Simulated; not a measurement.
# ZrTiO4: band edges up the ladder, part 3 of 4

Aim: the gap, band edges and levels at named points of ZrTiO4.

DFT PBEsol, scalar-relativistic, plane waves, PAW. Earlier steps stand in the parts before.

**4. The relaxation**

input.yaml reads:

```yaml
crystal:
  lattice:
    - [4.7320863684, 0.0, 0.0]
    - [0.0, 5.6199266902, 0.0]
    - [0.0, 0.0, 5.0740683881]
  atoms:
    - { symbol: Zr, position: [0.5, 0.6730784086, 0.75] }
    - { symbol: Zr, position: [0.0, 0.8269215914, 0.25] }
    - { symbol: Ti, position: [0.5, 0.3191989953, 0.25] }
    - { symbol: Ti, position: [0.0, 0.1808010047, 0.75] }
    - { symbol: O, position: [0.7169101148, 0.6005383578, 0.0894126378] }
    - { symbol: O, position: [0.2169101148, 0.8994616422, 0.9105873622] }
    - { symbol: O, position: [0.7830898852, 0.8994616422, 0.5894126378] }
    - { symbol: O, position: [0.2830898852, 0.6005383578, 0.4105873622] }
    - { symbol: O, position: [0.7372680174, 0.3752501576, 0.5726079983] }
    - { symbol: O, position: [0.2372680174, 0.1247498424, 0.4273920017] }
    - { symbol: O, position: [0.7627319826, 0.1247498424, 0.0726079983] }
    - { symbol: O, position: [0.2627319826, 0.3752501576, 0.9273920017] }
basis:
  ecutwfc: 420
kpoints:
  mp_grid: { grid: [6, 4, 6] }
hamiltonian:
  xc: pbesol
scf:
  occupations: { method: gaussian, width: 0.02 }
output:
  forces: true
  stress: true
  eigenvalues: true
relax:
  adjacent_minimum: "off"
  f_tol: 0.005
  max_steps: 80
  cell: { stress_tol: 0.05 }
```

Run with:

```console
dft run input.yaml --threads 4 --pin off --max-ram 10240MiB --backend cpu --events-out ev --progress --plain --runs-dir out
```

Output:

```text
Warning: RAYON_NUM_THREADS=4 ignored (pool sized by the plan → 4); use --threads N
Engine: dft, aarch64-unknown-linux-gnu
Pseudopotentials: kind: paw
Pseudopotential: Zr, paw, valence charge 12, recommended cutoff 420 eV (normal), Zr.paw
Pseudopotential: Ti, paw, valence charge 12, recommended cutoff 420 eV (normal), Ti.paw
Pseudopotential: O, paw, valence charge 6, recommended cutoff 420 eV (normal), O.paw
Functional definition: PBEsol
  exchange = pbesol_x
  correlation = pbesol_c
Crystal: 12 atoms, lattice volume = 134.940 Å³
Basis set: ecut = 420 eV, 2649 PW (Γ), exchange–correlation on 64×80×72 points (8 copies of the dense FFT grid, shifted against one another)
Bands: 60, of which v1, the nominal top of the filled ones, is band 48 counted from 1 (47 counted from 0)
Symmetry: 4 space group operations
Space group: P21212 (ITA 18), of the structure as read, at distance tolerance 5.1e-5 Å
k-points: 48 of 144 (time reversal used)
Non-local potential: Zr, projectors of the file, l = 0: 3, l = 1: 2, l = 2: 2, l = 3: 2
Non-local potential: Ti, projectors of the file, l = 0: 3, l = 1: 2, l = 2: 3, l = 3: 1
Non-local potential: O, projectors of the file, l = 0: 2, l = 1: 2, l = 2: 1
PAW form: soft (Blöchl's): semilocal exchange-correlation on the pseudo side does not see the compensation charge
PAW frozen core: Zr, regenerated for the run's functional, and the local potential with it (the file was generated under x = pbe(κ = 0.804, μ = 0.2195149727645171), c = pbe(β = 0.06672455060314922))
PAW frozen core: Ti, regenerated for the run's functional, and the local potential with it (the file was generated under x = pbe(κ = 0.804, μ = 0.2195149727645171), c = pbe(β = 0.06672455060314922))
PAW frozen core: O, regenerated for the run's functional, and the local potential with it (the file was generated under x = pbe(κ = 0.804, μ = 0.2195149727645171), c = pbe(β = 0.06672455060314922))
PAW one-centre angular grid: Zr, 590 points (default); XC on 64 Gauss nodes
PAW one-centre angular grid: Ti, 590 points (default); XC on 64 Gauss nodes
PAW one-centre angular grid: O, 110 points (default); XC on 64 Gauss nodes
Initial density: superposition of atomic densities (neutral atoms: chi_scale 0, normalization atom), corrected by the library's trained network
Initial wavefunctions: pseudopotential atomic-orbital guess
Functional: x = pbesol(κ = 0.804, μ = 0.12345679012345678), c = pbesol(β = 0.046)
SCF iter   1: F=—  HF=-17710.604656 eV  |F-HF|=—  |Δ(HF+E_count)|=         —  Δρ=1.88e-2  dr2=3.92e-1  ethr=1.77e-3  ⟨swp⟩=5.3  Hψ=10759  notcnv=0  defer=4
preconditioner: auto → Resta (q_TF=auto, 2.578 Å⁻¹)  ε∞=5.5  [insulator: Δε(μ)=2.590 eV  Ē_g=13.148 eV  σ=0.020 eV  W_gap=1.00  n_scr=34 (ndim 8)  ℏωp=27.9 eV  f_vac=0.018  D(μ)=0.00/eV (n_scr^D=0)  ε∞_Penn≈5.5]
SCF iter   2: F=—  HF=-17710.534375 eV  |F-HF|=—  |Δ(HF+E_count)|=   7.03e-2  Δρ=8.27e-3  dr2=8.52e-2  ethr=4.09e-4  ⟨swp⟩=2.0  Hψ=4919  notcnv=0  defer=273
SCF iter   3: F=—  HF=-17710.519218 eV  |F-HF|=—  |Δ(HF+E_count)|=   1.52e-2  Δρ=2.38e-3  dr2=5.61e-3  ethr=8.87e-5  ⟨swp⟩=2.0  Hψ=4059  notcnv=0  defer=273
SCF iter   4: F=—  HF=-17710.518631 eV  |F-HF|=—  |Δ(HF+E_count)|=   5.86e-4  Δρ=1.00e-3  dr2=1.05e-3  ethr=5.85e-6  ⟨swp⟩=2.2  Hψ=4552  notcnv=0  defer=273
SCF iter   5: F=—  HF=-17710.518641 eV  |F-HF|=—  |Δ(HF+E_count)|=   9.23e-6  Δρ=3.61e-4  dr2=1.37e-4  ethr=1.10e-6  ⟨swp⟩=2.0  Hψ=3781  notcnv=0  defer=273
SCF iter   6: F=—  HF=-17710.518673 eV  |F-HF|=—  |Δ(HF+E_count)|=   3.28e-5  Δρ=1.04e-4  dr2=1.25e-5  ethr=1.43e-7  ⟨swp⟩=2.0  Hψ=3765  notcnv=0  defer=273
SCF iter   7: F=—  HF=-17710.518594 eV  |F-HF|=—  |Δ(HF+E_count)|=   7.95e-5  Δρ=2.48e-5  dr2=8.56e-7  ethr=1.30e-8  ⟨swp⟩=2.0  Hψ=4045  notcnv=0  defer=273
SCF iter   8: F=—  HF=-17710.518594 eV  |F-HF|=—  |Δ(HF+E_count)|=   6.12e-7  Δρ=1.01e-5  dr2=1.81e-7  ethr=1.04e-10  ⟨swp⟩=9.2  Hψ=12470  notcnv=0
SCF iter   9: F=-17710.518594 eV  HF=-17710.518594 eV  |F-HF|=3.11e-9  |Δ(HF+E_count)|=   4.12e-9  Δρ=2.19e-6  dr2=7.34e-9  ethr=1.04e-10  ⟨swp⟩=4.0  Hψ=8344  notcnv=0
SCF 1 converged in 9 iterations: F = -17710.518594 eV  dr2 = 7.34e-9
relax step   1: F+E_penalty+E_count = -17710.51859447 eV  Δ(F+E_penalty+E_count) = +0.000e0 eV  max|allowed force component| = 1.411e-2 eV/Å  Δτ_max = 0.0000 Å  P = +0.014 GPa  Ω = 134.940 Å³  (9 SCF iters, dr2 threshold 1.00e-7 eV, accepted)
Crystal: 12 atoms, lattice volume = 134.964 Å³
Initial density: handed on by an earlier stage of this run
Initial wavefunctions: those handed on with the density
iter 1 solved again at ethr=2.83e-8 eV; its pass at ethr=3.10e-3 eV (dr2=2.71e-5 eV) is discarded
SCF iter   1: F=—  HF=-17710.518746 eV  |F-HF|=—  |Δ(HF+E_count)|=         —  Δρ=1.89e-4  dr2=2.60e-5  ethr=2.83e-8  ⟨swp⟩=3.4  Hψ=12909  notcnv=0
preconditioner: auto → Resta (q_TF=auto, 2.578 Å⁻¹)  ε∞=5.4  [insulator: Δε(μ)=2.786 eV  Ē_g=13.251 eV  σ=0.020 eV  W_gap=1.00  n_scr=34 (ndim 8)  ℏωp=27.9 eV  f_vac=0.015  D(μ)=0.00/eV (n_scr^D=0)  ε∞_Penn≈5.4]
SCF iter   2: F=—  HF=-17710.518645 eV  |F-HF|=—  |Δ(HF+E_count)|=   1.01e-4  Δρ=1.04e-4  dr2=8.77e-6  ethr=2.71e-8  ⟨swp⟩=2.1  Hψ=4197  notcnv=0
SCF iter   3: F=—  HF=-17710.518646 eV  |F-HF|=—  |Δ(HF+E_count)|=   1.35e-6  Δρ=5.57e-5  dr2=3.65e-6  ethr=9.14e-9  ⟨swp⟩=2.0  Hψ=4068  notcnv=0
SCF iter   4: F=—  HF=-17710.518646 eV  |F-HF|=—  |Δ(HF+E_count)|=   5.77e-7  Δρ=9.90e-6  dr2=1.02e-7  ethr=3.81e-9  ⟨swp⟩=2.0  Hψ=4190  notcnv=0
SCF iter   5: F=—  HF=-17710.518646 eV  |F-HF|=—  |Δ(HF+E_count)|=   3.55e-8  Δρ=7.99e-6  dr2=8.86e-8  ethr=4.42e-11  ⟨swp⟩=7.4  Hψ=11458  notcnv=0
SCF iter   6: F=-17710.518646 eV  HF=-17710.518646 eV  |F-HF|=1.38e-10  |Δ(HF+E_count)|=   1.19e-8  Δρ=1.90e-6  dr2=3.96e-9  ethr=4.42e-11  ⟨swp⟩=2.9  Hψ=10267  notcnv=0
SCF 2 converged in 6 iterations: F = -17710.518646 eV  dr2 = 3.96e-9
relax step   2: F+E_penalty+E_count = -17710.51864580 eV  Δ(F+E_penalty+E_count) = -5.133e-5 eV  max|allowed force component| = 2.019e-2 eV/Å  Δτ_max = 0.0019 Å  P = -0.020 GPa  Ω = 134.964 Å³  energy of the carried Pulay correction = -1.169e-4 eV  (6 SCF iters, dr2 threshold 4.25e-8 eV, accepted)
Crystal: 12 atoms, lattice volume = 134.959 Å³
iter 1 solved again at ethr=9.24e-9 eV; its pass at ethr=3.10e-3 eV (dr2=8.87e-6 eV) is discarded
SCF iter   1: F=—  HF=-17710.518819 eV  |F-HF|=—  |Δ(HF+E_count)|=         —  Δρ=1.23e-4  dr2=8.84e-6  ethr=9.24e-9  ⟨swp⟩=2.6  Hψ=10639  notcnv=0
preconditioner: auto → Resta (q_TF=auto, 2.578 Å⁻¹)  ε∞=5.4  [insulator: Δε(μ)=2.787 eV  Ē_g=13.251 eV  σ=0.020 eV  W_gap=1.00  n_scr=34 (ndim 8)  ℏωp=27.9 eV  f_vac=0.015  D(μ)=0.00/eV (n_scr^D=0)  ε∞_Penn≈5.4]
SCF iter   2: F=—  HF=-17710.518715 eV  |F-HF|=—  |Δ(HF+E_count)|=   1.04e-4  Δρ=5.87e-5  dr2=1.68e-6  ethr=9.21e-9  ⟨swp⟩=2.1  Hψ=4559  notcnv=0
SCF iter   3: F=—  HF=-17710.518715 eV  |F-HF|=—  |Δ(HF+E_count)|=   1.17e-7  Δρ=2.48e-5  dr2=5.75e-7  ethr=1.75e-9  ⟨swp⟩=2.0  Hψ=4696  notcnv=0
SCF iter   4: F=—  HF=-17710.518715 eV  |F-HF|=—  |Δ(HF+E_count)|=   6.96e-8  Δρ=6.58e-6  dr2=4.26e-8  ethr=5.99e-10  ⟨swp⟩=2.0  Hψ=3989  notcnv=0
SCF iter   5: F=-17710.518715 eV  HF=-17710.518715 eV  |F-HF|=5.68e-9  |Δ(HF+E_count)|=   4.23e-9  Δρ=3.22e-6  dr2=1.25e-8  ethr=2.65e-11  ⟨swp⟩=6.2  Hψ=10530  notcnv=0
SCF 3 converged in 5 iterations: F = -17710.518715 eV  dr2 = 1.25e-8
relax step   3: F+E_penalty+E_count = -17710.51871484 eV  Δ(F+E_penalty+E_count) = -6.903e-5 eV  max|allowed force component| = 1.293e-2 eV/Å  Δτ_max = 0.0011 Å  P = -0.003 GPa  Ω = 134.959 Å³  energy of the carried Pulay correction = -9.276e-5 eV  (5 SCF iters, dr2 threshold 2.55e-8 eV, accepted)
Crystal: 12 atoms, lattice volume = 134.961 Å³
iter 1 solved again at ethr=2.55e-8 eV; its pass at ethr=3.10e-3 eV (dr2=2.44e-5 eV) is discarded
SCF iter   1: F=—  HF=-17710.518834 eV  |F-HF|=—  |Δ(HF+E_count)|=         —  Δρ=1.92e-4  dr2=2.43e-5  ethr=2.55e-8  ⟨swp⟩=3.3  Hψ=12218  notcnv=0
preconditioner: auto → Resta (q_TF=auto, 2.578 Å⁻¹)  ε∞=5.4  [insulator: Δε(μ)=2.786 eV  Ē_g=13.250 eV  σ=0.020 eV  W_gap=1.00  n_scr=34 (ndim 8)  ℏωp=27.9 eV  f_vac=0.015  D(μ)=0.00/eV (n_scr^D=0)  ε∞_Penn≈5.4]
SCF iter   2: F=—  HF=-17710.518728 eV  |F-HF|=—  |Δ(HF+E_count)|=   1.06e-4  Δρ=9.21e-5  dr2=4.75e-6  ethr=2.53e-8  ⟨swp⟩=2.1  Hψ=4220  notcnv=0
SCF iter   3: F=—  HF=-17710.518733 eV  |F-HF|=—  |Δ(HF+E_count)|=   5.11e-6  Δρ=4.43e-5  dr2=1.81e-6  ethr=4.95e-9  ⟨swp⟩=2.0  Hψ=4484  notcnv=0
SCF iter   4: F=—  HF=-17710.518733 eV  |F-HF|=—  |Δ(HF+E_count)|=   1.95e-7  Δρ=1.15e-5  dr2=1.37e-7  ethr=1.89e-9  ⟨swp⟩=2.0  Hψ=3960  notcnv=0
SCF iter   5: F=—  HF=-17710.518733 eV  |F-HF|=—  |Δ(HF+E_count)|=   3.99e-9  Δρ=4.67e-6  dr2=2.61e-8  ethr=1.43e-10  ⟨swp⟩=2.0  Hψ=3882  notcnv=0
SCF iter   6: F=-17710.518733 eV  HF=-17710.518733 eV  |F-HF|=3.02e-10  |Δ(HF+E_count)|=   4.07e-9  Δρ=1.15e-6  dr2=2.16e-9  ethr=1.09e-11  ⟨swp⟩=6.2  Hψ=10348  notcnv=0
SCF 4 converged in 6 iterations: F = -17710.518733 eV  dr2 = 2.16e-9
relax step   4: F+E_penalty+E_count = -17710.51873296 eV  Δ(F+E_penalty+E_count) = -1.812e-5 eV  max|allowed force component| = 6.433e-3 eV/Å  Δτ_max = 0.0017 Å  P = +0.007 GPa  Ω = 134.961 Å³  energy of the carried Pulay correction = -1.022e-4 eV  (6 SCF iters, dr2 threshold 1.04e-8 eV, accepted)
Crystal: 12 atoms, lattice volume = 134.986 Å³
iter 1 solved again at ethr=6.31e-9 eV; its pass at ethr=3.10e-3 eV (dr2=6.06e-6 eV) is discarded
SCF iter   1: F=—  HF=-17710.518727 eV  |F-HF|=—  |Δ(HF+E_count)|=         —  Δρ=9.51e-5  dr2=6.14e-6  ethr=6.31e-9  ⟨swp⟩=2.5  Hψ=11254  notcnv=0
preconditioner: auto → Resta (q_TF=auto, 2.578 Å⁻¹)  ε∞=5.4  [insulator: Δε(μ)=2.783 eV  Ē_g=13.249 eV  σ=0.020 eV  W_gap=1.00  n_scr=34 (ndim 8)  ℏωp=27.9 eV  f_vac=0.015  D(μ)=0.00/eV (n_scr^D=0)  ε∞_Penn≈5.4]
SCF iter   2: F=—  HF=-17710.518621 eV  |F-HF|=—  |Δ(HF+E_count)|=   1.06e-4  Δρ=4.79e-5  dr2=1.69e-6  ethr=6.31e-9  ⟨swp⟩=2.7  Hψ=4698  notcnv=0
SCF iter   3: F=—  HF=-17710.518621 eV  |F-HF|=—  |Δ(HF+E_count)|=   1.57e-7  Δρ=3.18e-5  dr2=1.30e-6  ethr=1.76e-9  ⟨swp⟩=2.5  Hψ=4925  notcnv=0
SCF iter   4: F=—  HF=-17710.518621 eV  |F-HF|=—  |Δ(HF+E_count)|=   2.25e-7  Δρ=4.91e-6  dr2=2.29e-8  ethr=1.35e-9  ⟨swp⟩=2.0  Hψ=3816  notcnv=0
SCF iter   5: F=-17710.518621 eV  HF=-17710.518621 eV  |F-HF|=9.82e-11  |Δ(HF+E_count)|=   3.71e-9  Δρ=1.14e-6  dr2=1.83e-9  ethr=2.69e-12  ⟨swp⟩=4.5  Hψ=12607  notcnv=0
SCF 5 converged in 5 iterations: F = -17710.518621 eV  dr2 = 1.83e-9
relax step   5: F+E_penalty+E_count = -17710.51862055 eV  Δ(F+E_penalty+E_count) = +1.124e-4 eV  max|allowed force component| = 4.493e-3 eV/Å  Δτ_max = 0.0009 Å  P = -0.031 GPa  Ω = 134.986 Å³  energy of the carried Pulay correction = -2.188e-4 eV  (5 SCF iters, dr2 threshold 2.59e-9 eV, accepted)
Initial wavefunctions: pseudopotential atomic-orbital guess (no wavefunctions were taken with the density)
iter 1 solved again at ethr=2.36e-8 eV; its pass at ethr=3.10e-3 eV (dr2=2.27e-5 eV) is discarded
SCF iter   1: F=—  HF=-17710.518905 eV  |F-HF|=—  |Δ(HF+E_count)|=         —  Δρ=4.19e-5  dr2=7.95e-8  ethr=2.36e-8  ⟨swp⟩=3.4  Hψ=19479  notcnv=0
preconditioner: auto → Resta (q_TF=auto, 2.578 Å⁻¹)  ε∞=5.4  [insulator: Δε(μ)=2.784 eV  Ē_g=13.249 eV  σ=0.020 eV  W_gap=1.00  n_scr=34 (ndim 8)  ℏωp=27.9 eV  f_vac=0.015  D(μ)=0.00/eV (n_scr^D=0)  ε∞_Penn≈5.4]
SCF iter   2: F=—  HF=-17710.518809 eV  |F-HF|=—  |Δ(HF+E_count)|=   9.66e-5  Δρ=2.13e-5  dr2=2.33e-8  ethr=8.29e-11  ⟨swp⟩=2.0  Hψ=5153  notcnv=0
SCF iter   3: F=—  HF=-17710.518811 eV  |F-HF|=—  |Δ(HF+E_count)|=   2.54e-6  Δρ=4.16e-6  dr2=1.31e-8  ethr=2.42e-11  ⟨swp⟩=2.0  Hψ=4408  notcnv=0
SCF iter   4: F=—  HF=-17710.518811 eV  |F-HF|=—  |Δ(HF+E_count)|=   2.61e-8  Δρ=5.36e-7  dr2=2.49e-10  ethr=1.36e-11  ⟨swp⟩=2.0  Hψ=4196  notcnv=0
SCF iter   5: F=-17710.518811 eV  HF=-17710.518811 eV  |F-HF|=2.91e-11  |Δ(HF+E_count)|=  2.18e-11  Δρ=1.98e-7  dr2=4.38e-11  ethr=1.00e-12  ⟨swp⟩=4.5  Hψ=9228  notcnv=0
SCF 6 converged in 5 iterations: F = -17710.518811 eV  dr2 = 4.38e-11
relax step   6: F+E_penalty+E_count = -17710.51881145 eV  Δ(F+E_penalty+E_count) = -1.909e-4 eV  max|allowed force component| = 4.503e-3 eV/Å  Δτ_max = 0.0000 Å  P = -0.029 GPa  Ω = 134.986 Å³  stress off target by 4.07e-2 GPa  SCF on the basis re-selected at this cell (its energy is not comparable with the rows above)  (5 SCF iters)
basis re-selected at this cell: Δ(F+E_penalty+E_count) = -1.909e-4 eV, ΔP = +0.002 GPa vs the last step (what re-selecting the basis moved, of the pressure what is left beyond the Pulay correction that the steps carried, after the strain that the cell walked since its last selection, with what the two solves' SCF thresholds leave and, on support functions, any second-order correction that the steps lacked; it is no measure of the basis error at this ecutwfc). This SCF's stress stands 4.07e-2 GPa from its target on what of the cell is left free (relax.cell.stress_tol is 5.00e-2 GPa) and its largest allowed force component is 4.50e-3 eV/Å (relax.f_tol is 5.00e-3 eV/Å): within both
SCF converged after 5 iterations
Free energy (F): -17710.518811 eV
Harris-Foulkes:  -17710.518811 eV  (|F-HF|=2.91e-11)
Internal energy: -17710.518811 eV  (E = F + TS)
E sigma→0 (E₀):  -17710.518811 eV
Fermi energy:    10.495632 eV
--- Per-component energies (eV) ---
  E_band       = -597.378067
  E_kinetic    = 2615.636771
  E_local      = -5689.968272  (includes V_loc(G=0)·N_el)
  E_nonlocal   = 547.913932
  E_hartree    = 2042.680992
  E_xc         = -1102.980714
  E_vxc        = -1379.262825  (∫ρ·V_xc dr)
  E_paw        = -9055.706956  (= ΣΔE_a)
  E_vpaw       = -777.079799  (= ΣTr[D̂ρ^β])
  E_aug_tail   = 0.019994  (compensation charges beyond the density's cutoff)
  E_ewald      = -7069.007071
  E_core_change = 0.892513  (= ΣΔE_core)
  E_smearing   = -0.000000  (= −TS)
  E_closure    = 0.000000  (closes the sum)
  Σ components = -17710.518811   (vs F -17710.518811, Δ=0.00e0)
--- Forces (eV/Å), atoms counted from 1 ---
  atom   1  Zr    -0.00000000    -0.00450312     0.00000000
  atom   2  Zr     0.00000000     0.00450312     0.00000000
  atom   3  Ti     0.00000000    -0.00223367    -0.00000000
  atom   4  Ti    -0.00000000     0.00223367    -0.00000000
  atom   5  O     -0.00298334    -0.00048219     0.00038236
  atom   6  O     -0.00298334     0.00048219    -0.00038236
  atom   7  O      0.00298334     0.00048219     0.00038236
  atom   8  O      0.00298334    -0.00048219    -0.00038236
  atom   9  O     -0.00223504     0.00077043    -0.00014856
  atom  10  O     -0.00223504    -0.00077043     0.00014856
  atom  11  O      0.00223504    -0.00077043    -0.00014856
  atom  12  O      0.00223504     0.00077043     0.00014856
  max |Σ_I F_I| component: 9.24e-17 eV/Å
--- Stress (GPa, compression-positive) ---
       -0.040679      -0.000000       0.000000
       -0.000000      -0.013104       0.000000
        0.000000       0.000000      -0.031772
  P = ⅓ Tr σ = -0.0285 GPa (-0.285 kbar)
--- Band table (eV; the first three rows and the last of 48) ---
  k-point 0: bands = ["-46.9382", "-46.9286", "-37.9228", "-37.8845", "-23.3824", "-23.3415", "-23.3280", "-23.3155", "-23.2702", "-23.2158", "-16.5421", "-16.4495", "-16.2533", "-16.1645", "-16.0762", "-16.0193", "-8.2019", "-7.3299", "-6.8594", "-6.8536", "-6.7451", "-6.6793", "-6.1873", "-6.1563", "4.2116", "4.5764", "4.8175", "4.9370", "5.3283", "5.3894", "5.6518", "5.9735", "6.1040", "6.3921", "6.7600", "6.8163", "6.9064", "7.1622", "7.4041", "7.6187", "7.6787", "8.0299", "8.3539", "8.6413", "8.6527", "8.8114", "9.0604", "9.1038", "11.8874", "12.2125", "12.2747", "12.7852", "12.7966", "12.8604", "13.5586", "13.9991", "14.2906", "14.8382", "14.8944", "14.9655"]
  k-point 1: bands = ["-46.9376", "-46.9293", "-37.9202", "-37.8871", "-23.3778", "-23.3386", "-23.3331", "-23.3077", "-23.2750", "-23.2220", "-16.5267", "-16.4318", "-16.2451", "-16.1906", "-16.0818", "-16.0395", "-8.0894", "-7.3111", "-6.9770", "-6.9624", "-6.6229", "-6.5728", "-6.2740", "-6.1939", "4.3584", "4.7576", "4.8293", "4.8495", "4.9774", "5.5282", "5.7498", "5.8931", "6.1647", "6.1802", "6.7451", "6.7775", "7.0990", "7.1955", "7.4112", "7.6151", "7.9329", "7.9724", "8.2728", "8.3125", "8.5656", "8.9182", "8.9944", "9.0402", "11.9391", "12.1833", "12.3923", "12.7495", "12.7717", "13.0002", "13.6835", "13.9068", "14.2604", "14.7767", "14.8527", "14.9805"]
  k-point 2: bands = ["-46.9358", "-46.9310", "-37.9132", "-37.8941", "-23.3667", "-23.3426", "-23.3290", "-23.2984", "-23.2805", "-23.2387", "-16.4808", "-16.3956", "-16.2478", "-16.2345", "-16.0942", "-16.0833", "-7.7913", "-7.3113", "-7.1123", "-7.0333", "-6.6233", "-6.5271", "-6.3345", "-6.2503", "4.5418", "4.6054", "4.9210", "5.0058", "5.3162", "5.3428", "5.5649", "5.7199", "6.0687", "6.3673", "6.6088", "6.8550", "7.1045", "7.3629", "7.4308", "7.5436", "7.5809", "7.9871", "8.0866", "8.4502", "8.4716", "8.8648", "8.9254", "9.0230", "11.9940", "12.0589", "12.6383", "12.8157", "12.9086", "13.1134", "13.7147", "13.7287", "14.3457", "14.6066", "14.7185", "14.9021"]
  k-point 47: bands = ["-46.9334", "-46.9334", "-37.9034", "-37.9034", "-23.3635", "-23.3635", "-23.3356", "-23.3356", "-23.2305", "-23.2305", "-16.5403", "-16.5403", "-16.2042", "-16.2042", "-16.0255", "-16.0255", "-7.3738", "-7.3738", "-7.2397", "-7.2397", "-6.5958", "-6.5958", "-6.2968", "-6.2968", "4.8284", "4.8284", "4.9852", "4.9852", "5.3644", "5.3644", "5.4777", "5.4777", "6.4532", "6.4532", "6.7591", "6.7591", "7.4702", "7.4702", "7.5084", "7.5084", "8.0101", "8.0101", "8.1110", "8.1110", "8.3730", "8.3730", "8.3889", "8.3889", "12.3890", "12.3890", "12.4307", "12.4307", "12.9602", "12.9602", "13.6796", "13.6796", "14.3849", "14.3849", "14.7773", "14.7773"]
--- Relaxed structure (5 steps of the walk, 5 accepted, 1 SCFs on fresh bases) ---
  F+E_penalty+E_count = -17710.51881145 eV   max|allowed force component| = 4.503e-3 eV/Å   (the final SCF, on the basis selected at the relaxed cell)
  cell:  # Å, volume = 134.9858 Å³
    - [4.726099301097768, -3.3988686585006213e-19, 2.496490094150235e-19]
    - [-4.036568904986073e-19, 5.62719832628654, -5.371172675998278e-34]
    - [2.6769083405837204e-19, -4.849475622134752e-34, 5.075665843977277]
  atoms:
    - { symbol: Zr, position: [0.5, 0.6724016284088374, 0.75] }
    - { symbol: Zr, position: [-3.9366963054379334e-20, 0.8275983715911628, 0.25] }
    - { symbol: Ti, position: [0.5, 0.31961205087143657, 0.25] }
    - { symbol: Ti, position: [3.2481796892899327e-20, 0.18038794912856349, 0.75] }
    - { symbol: O, position: [0.7173117481764553, 0.600512612412375, 0.08955249932484532] }
    - { symbol: O, position: [0.2173117481764552, 0.8994873875876253, 0.9104475006751548] }
    - { symbol: O, position: [0.7826882518235447, 0.8994873875876253, 0.5895524993248453] }
    - { symbol: O, position: [0.28268825182354484, 0.600512612412375, 0.4104475006751546] }
    - { symbol: O, position: [0.7370120277099715, 0.3748743054146393, 0.5728573016164595] }
    - { symbol: O, position: [0.23701202770997135, 0.12512569458536085, 0.42714269838354046] }
    - { symbol: O, position: [0.7629879722900286, 0.12512569458536085, 0.07285730161645962] }
    - { symbol: O, position: [0.26298797229002874, 0.3748743054146393, 0.9271426983835402] }
```

Run time: 65 s. Hardware: 4 threads of Arm Neoverse V2, shared host; peak memory 0.59 GiB.

Step by step:

| step | energy from step 1 (eV/cell) | largest force component (eV/Å) | pressure (GPa) | volume (Å³) |
| --- | --- | --- | --- | --- |
| 1 | 0.0000 | 0.0141 | 0.01 | 134.94 |
| 2 | -0.0001 | 0.0202 | -0.02 | 134.96 |
| 3 | -0.0001 | 0.0129 | 0.00 | 134.96 |
| 4 | -0.0001 | 0.0064 | 0.01 | 134.96 |
| 5 | 0.0000 | 0.0045 | -0.03 | 134.99 |
| 6 | -0.0002 | 0.0045 | -0.03 | 134.99 |

Step 1 is the start. Step 6 repeats the geometry before it on a plane-wave basis chosen anew for that cell, so its energy need not be comparable with the rows above.

|  | before | after | change |
| --- | --- | --- | --- |
| a (Å) | 4.732 | 4.726 | -0.1 % |
| b (Å) | 5.620 | 5.627 | +0.1 % |
| c (Å) | 5.074 | 5.076 | 0.0 % |
| volume (Å³/atom) | 11.24 | 11.25 | 0.0 % |
| shortest distance (Å) | 1.884 | 1.884 | 0.0 % |
| space group (0.01 Å) | P2_12_12 | P2_12_12 | same |

The run keeps the 4 symmetry operations of the start, so it could not have lowered the symmetry.

[end of part 3 of 4]
